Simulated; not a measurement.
# K2AsOs3: one candidate structure, part 3 of 3

Where does K2AsOs3 go from the start given, LaAl3Pd2 type (P6/mmm, No. 191)?

DFT PBE, scalar-relativistic, plane waves, PAW.

### Step 4. Relaxation repeated

The input, input.yaml:

```yaml
crystal:
  lattice:
    - [5.1322177263, 0.0, 0.0]
    - [-2.5661088631, 4.4446309288, 0.0]
    - [0.0, 0.0, 5.9583970345]
  atoms:
    - { symbol: K, position: [0.3333333333, 0.6666666667, 0.0] }
    - { symbol: K, position: [0.6666666667, 0.3333333333, 0.0] }
    - { symbol: As, position: [0.0, 0.0, 0.0] }
    - { symbol: Os, position: [0.5, 0.0, 0.5] }
    - { symbol: Os, position: [0.5, 0.5, 0.5] }
    - { symbol: Os, position: [0.0, 0.5, 0.5] }
basis:
  ecutwfc: 420
kpoints:
  mp_grid: { grid: [12, 12, 6] }
hamiltonian:
  xc: pbe
scf:
  occupations: { method: gaussian, width: 0.1 }
output:
  forces: true
  stress: true
  eigenvalues: true
relax:
  adjacent_minimum: "off"
  f_tol: 0.01
  max_steps: 80
  cell: { stress_tol: 0.05 }
```

Started as:

```
$ dft run input.yaml --threads 1 --pin off --max-ram 2560MiB --backend cpu --events-out ev --progress --plain --runs-dir out
```

Standard output:

```text
Warning: RAYON_NUM_THREADS=1 ignored (pool sized by the plan → 1); use --threads N
Engine: dft, aarch64-unknown-linux-gnu
Pseudopotentials: kind: paw
Pseudopotential: K, paw, valence charge 9, recommended cutoff 420 eV (normal), K.paw
Pseudopotential: As, paw, valence charge 15, recommended cutoff 420 eV (normal), As.paw
Pseudopotential: Os, paw, valence charge 16, recommended cutoff 420 eV (normal), Os.paw
Functional definition: PBE
  parameter kappa = 0.804
  parameter beta = 0.06672455060314922
  exchange = pbe_x(kappa = kappa, mu = beta*pi^2/3)
  correlation = pbe_c(beta = beta)
Crystal: 6 atoms, lattice volume = 135.916 Å³
Basis set: ecut = 420 eV, 2653 PW (Γ), exchange–correlation on 72×72×80 points (8 copies of the dense FFT grid, shifted against one another)
Bands: 49, of which v1, the nominal top of the filled ones, is band 41 counted from 1 (40 counted from 0)
Symmetry: 24 space group operations
Space group: P6/mmm (ITA 191), of the structure as read, at distance tolerance 5.1e-5 Å
k-points: 76 of 864
Non-local potential: K, projectors of the file, l = 0: 3, l = 1: 2, l = 2: 2
Non-local potential: As, projectors of the file, l = 0: 2, l = 1: 2, l = 2: 3, l = 3: 1
Non-local potential: Os, projectors of the file, l = 0: 3, l = 1: 2, l = 2: 2, l = 3: 1
PAW form: soft (Blöchl's): semilocal exchange-correlation on the pseudo side does not see the compensation charge
PAW one-centre angular grid: K, 110 points (default); XC on 64 Gauss nodes
PAW one-centre angular grid: As, 590 points (default); XC on 64 Gauss nodes
PAW one-centre angular grid: Os, 590 points (default); XC on 64 Gauss nodes
Initial density: superposition of atomic densities (neutral atoms: chi_scale 0, normalization atom), corrected by the library's trained network
Initial wavefunctions: pseudopotential atomic-orbital guess
Functional: x = pbe(κ = 0.804, μ = 0.2195149727645171), c = pbe(β = 0.06672455060314922)
SCF iter   1: F=—  HF=-42076.182605 eV  |F-HF|=—  |Δ(HF+E_count)|=         —  Δρ=1.45e-2  dr2=2.55e-1  ethr=1.77e-3  ⟨swp⟩=6.4  Hψ=13396  notcnv=0
preconditioner: auto → Kerker (q_TF=auto, 2.503 Å⁻¹)  [metal: Δε(μ)=0.010 eV  Ē_g=7.630 eV  σ=0.100 eV  W_gap=0.06  n_scr=28 (ndim 8)  ℏωp=20.9 eV  f_vac=0.002  D(μ)=5.99/eV (n_scr^D=52)]
SCF iter   2: F=—  HF=-42076.150422 eV  |F-HF|=—  |Δ(HF+E_count)|=   3.22e-2  Δρ=7.45e-3  dr2=7.28e-2  ethr=3.15e-4  ⟨swp⟩=1.0  Hψ=4332  notcnv=0
SCF iter   3: F=—  HF=-42076.138358 eV  |F-HF|=—  |Δ(HF+E_count)|=   1.21e-2  Δρ=1.19e-3  dr2=3.27e-3  ethr=8.99e-5  ⟨swp⟩=1.6  Hψ=3651  notcnv=0  defer=4
SCF iter   4: F=—  HF=-42076.138040 eV  |F-HF|=—  |Δ(HF+E_count)|=   3.17e-4  Δρ=4.10e-4  dr2=9.14e-4  ethr=4.03e-6  ⟨swp⟩=2.1  Hψ=5704  notcnv=0  defer=4
SCF iter   5: F=—  HF=-42076.137767 eV  |F-HF|=—  |Δ(HF+E_count)|=   2.73e-4  Δρ=2.62e-4  dr2=2.68e-4  ethr=1.13e-6  ⟨swp⟩=2.0  Hψ=4909  notcnv=0  defer=4
SCF iter   6: F=—  HF=-42076.137703 eV  |F-HF|=—  |Δ(HF+E_count)|=   6.38e-5  Δρ=1.33e-4  dr2=2.08e-5  ethr=3.30e-7  ⟨swp⟩=2.0  Hψ=5728  notcnv=0  defer=4
SCF iter   7: F=—  HF=-42076.137602 eV  |F-HF|=—  |Δ(HF+E_count)|=   1.01e-4  Δρ=3.87e-5  dr2=2.57e-6  ethr=2.57e-8  ⟨swp⟩=2.0  Hψ=5580  notcnv=0  defer=15
SCF iter   8: F=—  HF=-42076.137604 eV  |F-HF|=—  |Δ(HF+E_count)|=   1.61e-6  Δρ=1.20e-5  dr2=3.25e-7  ethr=3.18e-9  ⟨swp⟩=2.0  Hψ=5718  notcnv=0  defer=15
SCF iter   9: F=-42076.137604 eV  HF=-42076.137604 eV  |F-HF|=1.72e-9  |Δ(HF+E_count)|=   7.64e-8  Δρ=3.47e-6  dr2=2.06e-8  ethr=1.23e-10  ⟨swp⟩=8.7  Hψ=13376  notcnv=0
SCF 1 converged in 9 iterations: F = -42076.137604 eV  dr2 = 2.06e-8
relax step   1: F+E_penalty+E_count = -42076.13760397 eV  Δ(F+E_penalty+E_count) = +0.000e0 eV  max|allowed force component| = 1.388e-16 eV/Å  Δτ_max = 0.0000 Å  P = +0.023 GPa  Ω = 135.916 Å³  (9 SCF iters, dr2 threshold 1.00e-7 eV, accepted)
Crystal: 6 atoms, lattice volume = 136.263 Å³
Basis set: ecut = 420 eV, 2677 PW (Γ), exchange–correlation on 72×72×80 points (8 copies of the dense FFT grid, shifted against one another)
Initial density: handed on by an earlier stage of this run
Initial wavefunctions: those handed on with the density
iter 1 solved again at ethr=3.30e-6 eV; its pass at ethr=3.10e-3 eV (dr2=2.67e-3 eV) is discarded
SCF iter   1: F=—  HF=-42076.138139 eV  |F-HF|=—  |Δ(HF+E_count)|=         —  Δρ=7.30e-4  dr2=2.54e-3  ethr=3.30e-6  ⟨swp⟩=2.0  Hψ=15159  notcnv=0
preconditioner: auto → Kerker (q_TF=auto, 2.502 Å⁻¹)  [metal: Δε(μ)=0.004 eV  Ē_g=7.594 eV  σ=0.100 eV  W_gap=0.02  n_scr=28 (ndim 8)  ℏωp=20.9 eV  f_vac=0.001  D(μ)=7.66/eV (n_scr^D=72)]
SCF iter   2: F=—  HF=-42076.137983 eV  |F-HF|=—  |Δ(HF+E_count)|=   1.56e-4  Δρ=3.57e-4  dr2=6.57e-4  ethr=3.14e-6  ⟨swp⟩=1.0  Hψ=3724  notcnv=0
SCF iter   3: F=—  HF=-42076.137923 eV  |F-HF|=—  |Δ(HF+E_count)|=   6.02e-5  Δρ=7.96e-5  dr2=2.76e-5  ethr=8.12e-7  ⟨swp⟩=1.0  Hψ=3724  notcnv=0
SCF iter   4: F=—  HF=-42076.137815 eV  |F-HF|=—  |Δ(HF+E_count)|=   1.08e-4  Δρ=3.32e-5  dr2=3.36e-6  ethr=3.41e-8  ⟨swp⟩=2.0  Hψ=5776  notcnv=0
SCF iter   5: F=—  HF=-42076.137814 eV  |F-HF|=—  |Δ(HF+E_count)|=   8.40e-7  Δρ=1.54e-5  dr2=1.16e-6  ethr=4.15e-9  ⟨swp⟩=2.0  Hψ=5723  notcnv=0
SCF iter   6: F=—  HF=-42076.137814 eV  |F-HF|=—  |Δ(HF+E_count)|=   2.32e-7  Δρ=6.62e-6  dr2=1.16e-7  ethr=1.43e-9  ⟨swp⟩=2.0  Hψ=5848  notcnv=0
SCF iter   7: F=-42076.137814 eV  HF=-42076.137814 eV  |F-HF|=5.46e-10  |Δ(HF+E_count)|=   1.57e-8  Δρ=1.68e-6  dr2=5.05e-9  ethr=1.37e-10  ⟨swp⟩=4.0  Hψ=11122  notcnv=0
SCF 2 converged in 7 iterations: F = -42076.137814 eV  dr2 = 5.05e-9
relax step   2: F+E_penalty+E_count = -42076.13781422 eV  Δ(F+E_penalty+E_count) = -2.102e-4 eV  max|allowed force component| = 5.551e-17 eV/Å  Δτ_max = 0.0000 Å  P = -0.004 GPa  Ω = 136.263 Å³  energy of the carried Pulay correction = -4.108e-5 eV  (7 SCF iters, dr2 threshold 1.11e-7 eV, accepted)
Crystal: 6 atoms, lattice volume = 136.197 Å³
iter 1 solved again at ethr=1.24e-7 eV; its pass at ethr=3.10e-3 eV (dr2=1.00e-4 eV) is discarded
SCF iter   1: F=—  HF=-42076.137951 eV  |F-HF|=—  |Δ(HF+E_count)|=         —  Δρ=1.44e-4  dr2=1.01e-4  ethr=1.24e-7  ⟨swp⟩=2.0  Hψ=15148  notcnv=0
preconditioner: auto → Kerker (q_TF=auto, 2.502 Å⁻¹)  [metal: Δε(μ)=0.005 eV  Ē_g=7.595 eV  σ=0.100 eV  W_gap=0.03  n_scr=28 (ndim 8)  ℏωp=20.9 eV  f_vac=0.001  D(μ)=7.50/eV (n_scr^D=72)]
SCF iter   2: F=—  HF=-42076.137950 eV  |F-HF|=—  |Δ(HF+E_count)|=   1.38e-6  Δρ=7.06e-5  dr2=2.61e-5  ethr=1.24e-7  ⟨swp⟩=1.0  Hψ=3724  notcnv=0
SCF iter   3: F=—  HF=-42076.137837 eV  |F-HF|=—  |Δ(HF+E_count)|=   1.13e-4  Δρ=1.53e-5  dr2=9.17e-7  ethr=3.22e-8  ⟨swp⟩=1.0  Hψ=3724  notcnv=0
SCF iter   4: F=—  HF=-42076.137838 eV  |F-HF|=—  |Δ(HF+E_count)|=   9.04e-7  Δρ=6.74e-6  dr2=1.32e-7  ethr=1.13e-9  ⟨swp⟩=2.0  Hψ=5829  notcnv=0
SCF iter   5: F=—  HF=-42076.137838 eV  |F-HF|=—  |Δ(HF+E_count)|=   3.06e-8  Δρ=2.90e-6  dr2=4.07e-8  ethr=1.62e-10  ⟨swp⟩=2.0  Hψ=5691  notcnv=0
SCF iter   6: F=-42076.137838 eV  HF=-42076.137838 eV  |F-HF|=2.52e-9  |Δ(HF+E_count)|=   9.01e-9  Δρ=1.21e-6  dr2=4.81e-9  ethr=8.06e-12  ⟨swp⟩=2.4  Hψ=12971  notcnv=0
SCF 3 converged in 6 iterations: F = -42076.137838 eV  dr2 = 4.81e-9
relax step   3: F+E_penalty+E_count = -42076.13783814 eV  Δ(F+E_penalty+E_count) = -2.392e-5 eV  max|allowed force component| = 2.776e-17 eV/Å  Δτ_max = 0.0000 Å  P = -0.001 GPa  Ω = 136.197 Å³  energy of the carried Pulay correction = -3.343e-5 eV  (6 SCF iters, dr2 threshold 6.53e-9 eV, accepted)
Initial wavefunctions: pseudopotential atomic-orbital guess (no wavefunctions were taken with the density)
iter 1 solved again at ethr=3.06e-7 eV; its pass at ethr=3.10e-3 eV (dr2=2.48e-4 eV) is discarded
SCF iter   1: F=—  HF=-42076.137928 eV  |F-HF|=—  |Δ(HF+E_count)|=         —  Δρ=5.95e-5  dr2=1.14e-7  ethr=3.06e-7  ⟨swp⟩=3.0  Hψ=21927  notcnv=0
eigensolver tolerance schedule: the retry pair's looser diagonalisation over-reported the residual by 2179.44 of it (diagonalisation noise at 0.27 of the residual, at the tolerance the schedule requests for it); recorded, not acted on — ethr = c·dr2/N_el stays at c = 1.0e-1
preconditioner: auto → Kerker (q_TF=auto, 2.502 Å⁻¹)  [metal: Δε(μ)=0.001 eV  Ē_g=7.595 eV  σ=0.100 eV  W_gap=0.00  n_scr=28 (ndim 8)  ℏωp=20.9 eV  f_vac=0.001  D(μ)=7.53/eV (n_scr^D=72)]
SCF iter   2: F=—  HF=-42076.137856 eV  |F-HF|=—  |Δ(HF+E_count)|=   7.19e-5  Δρ=3.02e-5  dr2=3.41e-8  ethr=1.40e-10  ⟨swp⟩=2.6  Hψ=6937  notcnv=0
SCF iter   3: F=—  HF=-42076.137868 eV  |F-HF|=—  |Δ(HF+E_count)|=   1.17e-5  Δρ=4.95e-6  dr2=2.35e-9  ethr=4.21e-11  ⟨swp⟩=2.2  Hψ=4760  notcnv=0
SCF iter   4: F=—  HF=-42076.137868 eV  |F-HF|=—  |Δ(HF+E_count)|=   3.14e-7  Δρ=4.47e-7  dr2=5.96e-10  ethr=2.90e-12  ⟨swp⟩=2.0  Hψ=5673  notcnv=0
SCF iter   5: F=—  HF=-42076.137868 eV  |F-HF|=—  |Δ(HF+E_count)|=  1.60e-10  Δρ=2.08e-7  dr2=2.10e-10  ethr=1.00e-12  ⟨swp⟩=2.0  Hψ=4905  notcnv=0
SCF iter   6: F=-42076.137868 eV  HF=-42076.137868 eV  |F-HF|=1.46e-11  |Δ(HF+E_count)|=  7.28e-11  Δρ=1.03e-7  dr2=2.40e-11  ethr=1.00e-12  ⟨swp⟩=2.7  Hψ=12674  notcnv=0
SCF 4 converged in 6 iterations: F = -42076.137868 eV  dr2 = 2.40e-11
relax step   4: F+E_penalty+E_count = -42076.13786795 eV  Δ(F+E_penalty+E_count) = -2.981e-5 eV  max|allowed force component| = 3.701e-17 eV/Å  Δτ_max = 0.0000 Å  P = -0.001 GPa  Ω = 136.197 Å³  stress off target by 8.54e-4 GPa  SCF on the basis re-selected at this cell (its energy is not comparable with the rows above)  (6 SCF iters)
basis re-selected at this cell: Δ(F+E_penalty+E_count) = -2.981e-5 eV, ΔP = -0.000 GPa vs the last step (what re-selecting the basis moved, of the pressure what is left beyond the Pulay correction that the steps carried, after the strain that the cell walked since its last selection, with what the two solves' SCF thresholds leave and, on support functions, any second-order correction that the steps lacked; it is no measure of the basis error at this ecutwfc). This SCF's stress stands 8.54e-4 GPa from its target on what of the cell is left free (relax.cell.stress_tol is 5.00e-2 GPa) and its largest allowed force component is 3.70e-17 eV/Å (relax.f_tol is 1.00e-2 eV/Å): within both
SCF converged after 6 iterations
Free energy (F): -42076.137868 eV
Harris-Foulkes:  -42076.137868 eV  (|F-HF|=1.46e-11)
Internal energy: -42076.100235 eV  (E = F + TS)
E sigma→0 (E₀):  -42076.119052 eV
Entropy (-TS):   -0.037633 eV (-6.272 meV/atom)
Fermi energy:    10.912585 eV
--- Per-component energies (eV) ---
  E_band       = -1149.096337
  E_kinetic    = 2293.305052
  E_local      = -7494.312825  (includes V_loc(G=0)·N_el)
  E_nonlocal   = -648.222136
  E_hartree    = 3201.744568
  E_xc         = -1142.425291
  E_vxc        = -1251.197284  (∫ρ·V_xc dr)
  E_paw        = -30432.976476  (= ΣΔE_a)
  E_vpaw       = -452.158140  (= ΣTr[D̂ρ^β])
  E_aug_tail   = -0.000183  (compensation charges beyond the density's cutoff)
  E_ewald      = -7853.212945
  E_smearing   = -0.037633  (= −TS)
  E_closure    = -0.000000  (closes the sum)
  Σ components = -42076.137868   (vs F -42076.137868, Δ=0.00e0)
--- Forces (eV/Å), atoms counted from 1 ---
  atom   1  K     -0.00000000     0.00000000     0.00000000
  atom   2  K      0.00000000    -0.00000000     0.00000000
  atom   3  As     0.00000000     0.00000000     0.00000000
  atom   4  Os     0.00000000     0.00000000     0.00000000
  atom   5  Os     0.00000000    -0.00000000     0.00000000
  atom   6  Os     0.00000000     0.00000000     0.00000000
  max |Σ_I F_I| component: 1.85e-17 eV/Å
--- Stress (GPa, compression-positive) ---
       -0.000818       0.000000       0.000000
        0.000000      -0.000818       0.000000
        0.000000       0.000000      -0.000854
  P = ⅓ Tr σ = -0.0008 GPa (-0.008 kbar)
--- Band table (eV; the first three rows and the last of 76) ---
  k-point 0: bands = ["-74.8372", "-74.7366", "-74.7366", "-35.1574", "-34.5719", "-34.5719", "-34.0032", "-33.9243", "-33.8733", "-33.8733", "-33.8524", "-33.8524", "-24.3452", "-24.2872", "-24.2872", "-24.1324", "-24.1324", "-18.6666", "-18.2520", "-2.7211", "-2.7211", "-2.1994", "-1.7836", "-1.6981", "-1.6981", "1.1187", "3.6335", "6.4814", "6.4814", "6.8943", "7.0196", "8.6893", "8.6893", "8.7123", "9.8173", "10.0665", "10.0665", "10.8472", "10.8472", "11.9761", "11.9761", "12.0777", "12.5516", "12.5516", "13.4952", "14.7980", "15.4592", "15.6039", "15.6039"]
  k-point 1: bands = ["-74.8372", "-74.7366", "-74.7366", "-35.1574", "-34.5719", "-34.5719", "-34.0032", "-33.9243", "-33.8733", "-33.8733", "-33.8524", "-33.8524", "-24.3452", "-24.2872", "-24.2872", "-24.1324", "-24.1324", "-18.6662", "-18.2521", "-2.7191", "-2.7191", "-2.2184", "-1.7761", "-1.6988", "-1.6988", "1.1352", "3.6535", "6.4789", "6.4789", "6.7927", "6.9555", "8.6391", "8.6391", "8.7614", "10.1101", "10.1954", "10.1954", "10.7612", "10.7612", "11.9745", "11.9745", "12.0770", "12.5604", "12.5604", "13.6559", "14.2462", "15.3966", "15.3966", "15.4592"]
  k-point 2: bands = ["-74.8372", "-74.7366", "-74.7366", "-35.1574", "-34.5719", "-34.5719", "-34.0032", "-33.9243", "-33.8733", "-33.8733", "-33.8524", "-33.8524", "-24.3452", "-24.2872", "-24.2872", "-24.1324", "-24.1324", "-18.6654", "-18.2524", "-2.7152", "-2.7152", "-2.2557", "-1.7609", "-1.7001", "-1.7001", "1.1678", "3.6929", "6.4739", "6.4739", "6.6142", "6.8324", "8.5549", "8.5549", "8.8780", "10.4557", "10.4557", "10.6045", "10.6045", "10.8515", "11.9724", "11.9724", "12.0756", "12.5811", "12.5811", "13.0884", "13.9885", "14.7664", "14.7664", "15.4592"]
  k-point 75: bands = ["-74.7870", "-74.7870", "-74.7366", "-34.6743", "-34.6743", "-34.3844", "-34.1101", "-34.1101", "-34.0735", "-33.9283", "-33.9283", "-33.8526", "-24.3449", "-24.2872", "-24.2872", "-24.1325", "-24.1325", "-18.4615", "-18.4615", "-3.1712", "-2.2278", "-2.2278", "-2.0071", "-2.0071", "-1.4006", "1.6990", "6.7094", "6.7094", "7.5839", "8.2517", "8.2517", "8.4302", "8.7150", "8.7150", "9.0733", "9.7290", "9.7290", "9.7945", "9.7945", "10.4786", "11.0732", "11.0732", "11.1988", "11.1988", "11.7256", "12.0978", "14.1037", "15.4972", "15.4972"]
--- Relaxed structure (3 steps of the walk, 3 accepted, 1 SCFs on fresh bases) ---
  F+E_penalty+E_count = -42076.13786795 eV   max|allowed force component| = 3.701e-17 eV/Å   (the final SCF, on the basis selected at the relaxed cell)
  cell:  # Å, volume = 136.1972 Å³
    - [5.130408225572327, -2.8857318201750816e-11, 0.0]
    - [-2.5652041127611724, 4.443063855144708, 0.0]
    - [0.0, 0.0, 5.974942054124814]
  atoms:
    - { symbol: K, position: [0.3333333333333332, 0.6666666666666666, 0.0] }
    - { symbol: K, position: [0.6666666666666667, 0.3333333333333333, 0.0] }
    - { symbol: As, position: [3.064132791466906e-35, 2.9489564921704884e-35, 0.0] }
    - { symbol: Os, position: [0.5, 4.0389678347315804e-28, 0.49999999999999994] }
    - { symbol: Os, position: [0.5, 0.49999999999999994, 0.49999999999999994] }
    - { symbol: Os, position: [-2.7755575615628914e-17, 0.5, 0.49999999999999994] }
```

Run time: 93 s. Hardware: 1 thread of Arm Neoverse V2, shared host; peak memory 0.63 GiB.

Step by step:

```
step  energy from step 1 (eV/cell)  largest force component (eV/Å)  pressure (GPa)  volume (Å³)
   1                        0.0000                          0.0000            0.02       135.92
   2                       -0.0002                          0.0000            0.00       136.26
   3                       -0.0002                          0.0000            0.00       136.20
   4                       -0.0003                          0.0000            0.00       136.20
```

Step 1 is the start. Step 4 repeats the geometry before it on a plane-wave basis chosen anew for that cell, so its energy need not be comparable with the rows above.

|  | before | after | change |
| --- | --- | --- | --- |
| a (Å) | 5.132 | 5.130 | 0.0 % |
| b (Å) | 5.132 | 5.130 | 0.0 % |
| c (Å) | 5.958 | 5.975 | +0.3 % |
| volume (Å³/atom) | 22.65 | 22.70 | +0.2 % |
| shortest distance (Å) | 2.566 | 2.565 | 0.0 % |
| space group (0.01 Å) | P6/mmm | P6/mmm | same |

Forces and stress were held to the start's 24 operations: a distortion of lower symmetry was not tested.

### Step 5. Results

What follows sums up all 3 parts. Changes of volume or cell count from the first structure of part 1.

Formation energies count from the elements, computed with the same settings in runs not shown here.

| quantity | value |
| --- | --- |
| cell | a = 5.130 Å, b = 5.130 Å, c = 5.975 Å, α = 90.00°, β = 90.00°, γ = 120.00° |
| space group | P6/mmm (No. 191) |
| volume | 22.70 Å³/atom |
| gap on the mesh | none (metal) |
| formation energy from the elements | +1.538 eV/atom |

The space group stayed P6/mmm, and from the first guess the volume went from 22.35 to 22.70 Å³/atom. The formation energy of +1.54 eV/atom is positive, so the elements lie lower than this structure; another structure of the compound can lie lower. The runs treat Os without spin-orbit coupling.
